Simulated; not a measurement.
# GdAl (CsCl type): the equilibrium volume, part 2 of 3

Aim: the volume at which the pressure of GdAl (CsCl type) vanishes. This structure was made by substitution into a known type, so it needn't be the compound's stable form.

DFT PBE+U (U_eff = 6 eV on Gd 4f), scalar-relativistic, plane waves, PAW. The steps go on from the part before.

## (4) Volume 23.504 Å³/atom

Contents of input.yaml:

```yaml
crystal:
  lattice:
    - [3.6090557508, 0.0, 0.0]
    - [0.0, 3.6090557508, 0.0]
    - [0.0, 0.0, 3.6090557508]
  atoms:
    - { symbol: Gd, position: [0.0, 0.0, 0.0], spin: 7.8 }
    - { symbol: Al, position: [0.5, 0.5, 0.5] }
basis:
  ecutwfc: 420
  ecutrho_ratio: 4
kpoints:
  mp_grid: { grid: [8, 8, 8] }
hamiltonian:
  xc: pbe
  hubbard:
    sites:
      - { species: Gd, l: f, u_eff: 6.0, starting_ns: start.occupation_matrices }
    ns_hold: { iters: 6 }
scf:
  occupations: { method: gaussian, width: 0.05 }
  lower_state_search: "off"
output:
  forces: true
  stress: true
  eigenvalues: true
  populations: true
  hubbard: { sites: [{ species: Gd, l: f }] }
magnetization:
  spin_polarized: true
```

The open shells start from the occupation matrices of the run at the neighbouring geometry (file start.occupation_matrices).

Command:

```bash
$ dft run input.yaml --threads 2 --pin off --max-ram 2662MiB --backend cpu --events-out ev --progress --plain --runs-dir out
```

Output:

```text
Warning: RAYON_NUM_THREADS=2 ignored (pool sized by the plan → 2); use --threads N
Gd: projections on atomic orbitals take those of the free atom [Kr 4d10] 4f7 5s2 5p6 5d1 6s2, of charge +0.00 (hamiltonian.pseudopotentials.projection_atoms); the dataset's partial waves leave at most 2.5e-4 of an orbital's norm unspanned inside its sphere
Al: projections on atomic orbitals take those of the free atom [Ne] 3s2 3p1, of charge +0.00 (hamiltonian.pseudopotentials.projection_atoms); the dataset's partial waves leave at most 3.3e-8 of an orbital's norm unspanned inside its sphere
hamiltonian.hubbard.sites[].starting_ns: atoms 0 take their starting occupation matrices from start.occupation_matrices, whose run converged (SHA-256 )
Engine: dft, aarch64-unknown-linux-gnu
Pseudopotentials: kind: paw
Pseudopotential: Gd, paw, valence charge 18, recommended cutoff 420 eV (normal), Gd.paw
Pseudopotential: Al, paw, valence charge 3, recommended cutoff 420 eV (normal), Al.paw
Functional definition: PBE
  parameter kappa = 0.804
  parameter beta = 0.06672455060314922
  exchange = pbe_x(kappa = kappa, mu = beta*pi^2/3)
  correlation = pbe_c(beta = beta)
Crystal: 2 atoms, lattice volume = 47.009 Å³
Basis set: ecut = 420 eV, 925 PW (Γ), exchange–correlation on 50×50×50 points (8 copies of the dense FFT grid, shifted against one another)
Bands: 19, of which v1, the nominal top of the filled ones, is band 11 counted from 1 (10 counted from 0)
Symmetry: 48 space group operations
Space group: Pm-3m (ITA 221), of the structure as read, at distance tolerance 3.6e-5 Å
Magnetic group: BNS 221.92 (UNI 1594), of the structure as read, at distance tolerance 3.6e-5 Å
k-points: 35 of 512
Non-local potential: Gd, projectors of the file, l = 0: 3, l = 1: 2, l = 2: 2, l = 3: 3
Non-local potential: Al, projectors of the file, l = 0: 2, l = 1: 2, l = 2: 1
PAW form: soft (Blöchl's): semilocal exchange-correlation on the pseudo side does not see the compensation charge
PAW one-centre angular grid: Gd, 590 points (default); XC on 64 Gauss nodes
PAW one-centre angular grid: Al, 110 points (default); XC on 64 Gauss nodes
Initial density: superposition of atomic densities (chi_scale 0.1, normalization cell)
Starting moments: Σ|m| = 7.8 μB on 1 of 2 sites
Initial wavefunctions: pseudopotential atomic-orbital guess
Functional: x = pbe(κ = 0.804, μ = 0.2195149727645171), c = pbe(β = 0.06672455060314922)
SCF iter   1: F=—  HF=-9867.890804 eV  |F-HF|=—  |Δ(HF+E_count)|=         —  Δρ=2.31e-1 (↑1.77e-1 ↓2.31e-1)  dr2=1.61e0  dr2_m=1.78e1  M=7.599 μB ∫|m|=7.671 μB  β_m=1.00  ethr=3.10e-3  ⟨swp⟩=5.8  Hψ=6322  notcnv=0
preconditioner: auto → none  [metal: Δε(μ)=0.031 eV  Ē_g=13.099 eV  σ=0.050 eV  W_gap=0.33  n_scr=6 (ndim 8)  ℏωp=23.6 eV  f_vac=0.000  D(μ)=1.66/eV (n_scr^D=18)  sad-step TF]
SCF iter   2: F=—  HF=-9864.796408 eV  |F-HF|=—  |Δ(HF+E_count)|=    3.09e0  Δρ=3.51e-2 (↑1.09e-2 ↓3.51e-2)  dr2=6.31e-1  dr2_m=1.48e-1  M=7.238 μB ∫|m|=7.426 μB  β_m=0.30  ethr=3.10e-3  ⟨swp⟩=2.5  Hψ=3423  notcnv=0  defer=68
SCF iter   3: F=—  HF=-9867.842092 eV  |F-HF|=—  |Δ(HF+E_count)|=    3.05e0  Δρ=1.80e-2 (↑1.56e-2 ↓1.80e-2)  dr2=3.87e-2  dr2_m=1.14e-1  M=7.237 μB ∫|m|=7.411 μB  β_m=0.30  ethr=3.00e-3  ⟨swp⟩=2.3  Hψ=2729  notcnv=0  defer=80
SCF iter   4: F=—  HF=-9869.146081 eV  |F-HF|=—  |Δ(HF+E_count)|=    1.30e0  Δρ=1.16e-2 (↑1.16e-2 ↓1.09e-2)  dr2=1.82e-3  dr2_m=5.41e-2  M=7.232 μB ∫|m|=7.393 μB  β_m=0.30  ethr=1.84e-4  ⟨swp⟩=3.1  Hψ=3320  notcnv=0  defer=79
SCF iter   5: F=—  HF=-9869.753104 eV  |F-HF|=—  |Δ(HF+E_count)|=   6.07e-1  Δρ=8.57e-3 (↑8.57e-3 ↓6.58e-3)  dr2=1.13e-3  dr2_m=2.47e-2  M=7.219 μB ∫|m|=7.375 μB  β_m=0.30  ethr=8.64e-6  ⟨swp⟩=2.6  Hψ=2669  notcnv=0  defer=79
SCF iter   6: F=—  HF=-9870.045906 eV  |F-HF|=—  |Δ(HF+E_count)|=   2.93e-1  Δρ=5.57e-3 (↑5.57e-3 ↓4.47e-3)  dr2=2.98e-4  dr2_m=1.09e-2  M=7.198 μB ∫|m|=7.357 μB  β_m=0.30  ethr=5.40e-6  ⟨swp⟩=2.5  Hψ=2564  notcnv=0  defer=79
SCF iter   7: F=—  HF=-9870.189475 eV  |F-HF|=—  |Δ(HF+E_count)|=   1.44e-1  Δρ=3.37e-3 (↑3.37e-3 ↓3.19e-3)  dr2=2.04e-5  dr2_m=4.63e-3  M=7.184 μB ∫|m|=7.344 μB  β_m=0.30  ethr=1.42e-6  ⟨swp⟩=2.5  Hψ=2724  notcnv=0  defer=79
Mixer restart at iter 7: flushing history
SCF iter   8: F=—  HF=-9870.260725 eV  |F-HF|=—  |Δ(HF+E_count)|=         —  Δρ=2.46e-3 (↑2.46e-3 ↓2.08e-3)  dr2=4.92e-5  dr2_m=2.21e-3  M=7.171 μB ∫|m|=7.332 μB  β_m=0.30  ethr=9.72e-8  ⟨swp⟩=3.2  Hψ=3037  notcnv=0  defer=79
Mixer restart at iter 8: flushing history
spin-set hold released at iteration 8 (site moments contracting): the magnetisation degrees of freedom join the quasi-Newton model from the next iteration; the mixer history was flushed
SCF iter   9: F=—  HF=-9870.296492 eV  |F-HF|=—  |Δ(HF+E_count)|=   3.58e-2  Δρ=1.71e-3 (↑1.71e-3 ↓1.40e-3)  dr2=3.97e-5  dr2_m=1.04e-3  M=7.160 μB ∫|m|=7.323 μB  β_m=0.65  ethr=9.72e-8  ⟨swp⟩=3.1  Hψ=2968  notcnv=0  defer=79
SCF iter  10: F=—  HF=-9870.332770 eV  |F-HF|=—  |Δ(HF+E_count)|=   3.63e-2  Δρ=4.50e-4 (↑4.50e-4 ↓3.20e-4)  dr2=1.81e-5  dr2_m=5.94e-5  M=7.131 μB ∫|m|=7.294 μB  β_m=0.73  ethr=9.72e-8  ⟨swp⟩=3.3  Hψ=3341  notcnv=0  defer=79
SCF iter  11: F=—  HF=-9870.332895 eV  |F-HF|=—  |Δ(HF+E_count)|=   1.26e-4  Δρ=1.97e-4 (↑1.97e-4 ↓1.70e-4)  dr2=3.54e-6  dr2_m=1.36e-5  M=7.126 μB ∫|m|=7.288 μB  β_m=0.84  ethr=8.62e-8  ⟨swp⟩=2.0  Hψ=1998  notcnv=0  defer=79
SCF iter  12: F=—  HF=-9870.332958 eV  |F-HF|=—  |Δ(HF+E_count)|=   6.29e-5  Δρ=1.23e-4 (↑1.23e-4 ↓8.58e-5)  dr2=5.15e-6  dr2_m=3.51e-6  M=7.122 μB ∫|m|=7.283 μB  β_m=0.78  ethr=1.69e-8  ⟨swp⟩=2.7  Hψ=2419  notcnv=0  defer=79
SCF iter  13: F=—  HF=-9870.332970 eV  |F-HF|=—  |Δ(HF+E_count)|=   1.17e-5  Δρ=5.62e-5 (↑3.27e-5 ↓5.62e-5)  dr2=1.85e-6  dr2_m=7.57e-7  M=7.120 μB ∫|m|=7.281 μB  β_m=0.74  ethr=1.69e-8  ⟨swp⟩=2.4  Hψ=2040  notcnv=0  defer=79
SCF iter  14: F=—  HF=-9870.332973 eV  |F-HF|=—  |Δ(HF+E_count)|=   3.58e-6  Δρ=3.18e-5 (↑3.18e-5 ↓2.17e-5)  dr2=2.59e-7  dr2_m=2.93e-7  M=7.119 μB ∫|m|=7.280 μB  β_m=0.77  ethr=8.80e-9  ⟨swp⟩=2.5  Hψ=1869  notcnv=0  defer=79
iter 15 met the thresholds in force, and the SCF goes on: an eigenvalue changes by 0.78 meV, over its tolerance of 0.50 meV (output.eigenvalues, Limitations)
SCF iter  15: F=-9870.332975 eV  HF=-9870.332975 eV  |F-HF|=1.33e-7  |Δ(HF+E_count)|=   1.48e-6  Δρ=1.26e-5 (↑1.26e-5 ↓8.52e-6)  dr2=3.34e-8  dr2_m=4.68e-8  M=7.119 μB ∫|m|=7.279 μB  β_m=0.82  ethr=4.76e-10  ⟨swp⟩=11.1  Hψ=7229  notcnv=0
SCF iter  16: F=-9870.332975 eV  HF=-9870.332975 eV  |F-HF|=5.66e-9  |Δ(HF+E_count)|=   2.74e-7  Δρ=2.56e-6 (↑2.56e-6 ↓1.71e-6)  dr2=1.33e-9  dr2_m=1.91e-9  M=7.118 μB ∫|m|=7.279 μB  ethr=1.59e-10  ⟨swp⟩=3.0  Hψ=4683  notcnv=0
SCF 1 converged in 16 iterations: F = -9870.332975 eV  dr2 = 1.33e-9
SCF converged after 16 iterations
an eigenvalue changed by more than its tolerance at an iteration that met the thresholds in force, so the SCF went on 1 time: the last check found none over its tolerance
Magnetization: 7.1183 μB (14.0592 up, 6.9408 down)
Absolute magnetization: 7.2788 μB (∫|ρ↑−ρ↓|, with the PAW one-centre terms)
Spin contamination: 0.0287 ħ² per cell (⟨S²⟩ above its minimum at these occupations)
Per-site moments (μB) at R_I (Å): [(7.09615517686748, 1.2892827600951873), (-0.06342133730058297, 1.2892827600951873)]
Free energy (F): -9870.332975 eV
Harris-Foulkes:  -9870.332975 eV  (|F-HF|=5.66e-9)
Internal energy: -9870.331429 eV  (E = F + TS)
E sigma→0 (E₀):  -9870.332202 eV
Entropy (-TS):   -0.001547 eV (-0.773 meV/atom)
Fermi energy:    11.430882 eV
--- Per-component energies (eV) ---
  E_band       = -49.845626
  E_kinetic    = 428.204699
  E_local      = -2330.229445  (includes V_loc(G=0)·N_el)
  E_nonlocal   = 294.857305
  E_hartree    = 982.932123
  E_xc         = -274.260196
  E_vxc        = -283.479599  (∫ρ·V_xc dr)
  E_hubbard    = 0.069652  (on-site DFT+U / exact-exchange correction)
  E_vhub       = -20.899635  (the Hubbard potential's part of the band-sum identity)
  E_paw        = -6914.274006  (= ΣΔE_a)
  E_vpaw       = -104.164747  (= ΣTr[D̂ρ^β])
  E_aug_tail   = -0.000002  (compensation charges beyond the density's cutoff)
  E_ewald      = -2057.631560
  E_smearing   = -0.001547  (= −TS)
  E_closure    = 0.000000  (closes the sum)
  Σ components = -9870.332975   (vs F -9870.332975, Δ=0.00e0)
--- Specified on-site occupations, and those of the state reported ---
  electrons in the specified blocks: 7.0128 specified, 7.0130 found
  site 0 (l=f) ↓: largest change of an orbital's occupation 0.0004; electrons 0.0183 specified, 0.0181 found; spectral distance 0.0006
  site 0 (l=f) ↑: largest change of an orbital's occupation 0.0001; electrons 6.9945 specified, 6.9948 found; spectral distance 0.0001
--- Forces (eV/Å), atoms counted from 1 ---
  atom   1  Gd    -0.00000000     0.00000000    -0.00000000
  atom   2  Al     0.00000000    -0.00000000     0.00000000
  max |Σ_I F_I| component: 5.92e-31 eV/Å
--- Stress (GPa, compression-positive) ---
        1.700681      -0.000000       0.000000
       -0.000000       1.700681       0.000000
        0.000000       0.000000       1.700681
  P = ⅓ Tr σ = 1.7007 GPa (17.007 kbar)
--- Band table (eV; the first three rows and the last of 70) ---
  k-point 0 ↑: bands = ["-33.8982", "-11.1207", "-11.1207", "-11.1207", "3.3790", "3.3790", "3.3790", "3.4063", "3.4063", "3.4063", "3.4235", "3.7157", "10.2844", "10.2844", "14.8826", "14.8826", "14.8826", "15.1392", "15.1392"]
  k-point 1 ↑: bands = ["-33.8951", "-11.1820", "-11.1152", "-11.1152", "3.3734", "3.3827", "3.3827", "3.3924", "3.4105", "3.4105", "3.4210", "3.9505", "10.2270", "10.4014", "13.8192", "13.8192", "14.4318", "15.2043", "16.2753"]
  k-point 2 ↑: bands = ["-33.8876", "-11.3264", "-11.1020", "-11.1020", "3.3598", "3.3626", "3.3880", "3.3880", "3.4150", "3.4245", "3.4245", "4.6130", "9.6144", "10.7164", "12.8461", "12.8461", "14.4784", "15.3696", "17.5240"]
  k-point 34 ↓: bands = ["-30.7104", "-9.1723", "-9.1723", "-9.1723", "8.7840", "8.7840", "8.7840", "9.6419", "14.5889", "14.5889", "14.5889", "14.7278", "14.7278", "14.7278", "14.9367", "16.1202", "16.1202", "16.1202", "18.5505"]
Occupation matrices written to <dir>
--- Löwdin populations: 2 sites ---
  site symbol       q [e]    m [muB]
     0     Gd     17.8066     7.2288
     1     Al      3.1491    -0.1045
  spilling = 0.002110 (of n_electrons = 21.000000)
--- Occupation matrices: 1 shell (run DFT+U table (all-electron-ortho-atomic); ε = 1.18e-4) ---
  Gd0 f_4F: site group Oh (m-3m)
  Gd0 f_4F up     Tr n = 6.9948  λ = 0.998 0.999 0.999 0.999 1.000 1.000 1.000  [xyz 1.00 (A2u 1.00) A2u(1.00) | 3× z3 0.33 (T1u 1.00) T1u(1.00) | 3× z(x2-y2) 0.33 (T2u 1.00) T2u(1.00)]
  Gd0 f_4F dn     Tr n = 0.0181  λ = 0.001 0.001 0.001 0.002 0.004 0.004 0.004  [3× z3 0.33 (T1u 1.00) T1u(1.00) | xyz 1.00 (A2u 1.00) A2u(1.00) | 3× z(x2-y2) 0.33 (T2u 1.00) T2u(1.00)]
  specified occupation → Gd0 f_4F up: matrix, ‖Δ‖_F = 0.0001, Tr Δ = -0.0003, displaced = 0.0002, d_λ = 0.0001; orbital distance = 0.0000
  specified occupation → Gd0 f_4F dn: matrix, ‖Δ‖_F = 0.0006, Tr Δ = +0.0002, displaced = 0.0005, d_λ = 0.0006; orbital distance = 0.0000
  Tr n, λ and their labels are of the run-group-symmetrised matrices; stabiliser: 48 of 96 elements of G0×{1,Θ} (closed), max defect 3.9e-15 at τ = 2.5e-5
```

Wall time 5.3 s (2 threads of Arm Neoverse V2, shared host); peak memory 0.37 GiB.

Result: volume 23.504 Å³/atom, pressure 1.70 GPa, no gap, spin moments in the atoms' spheres Gd 7.10; Al -0.06 μB.

(Continued in part 3 of 3.)
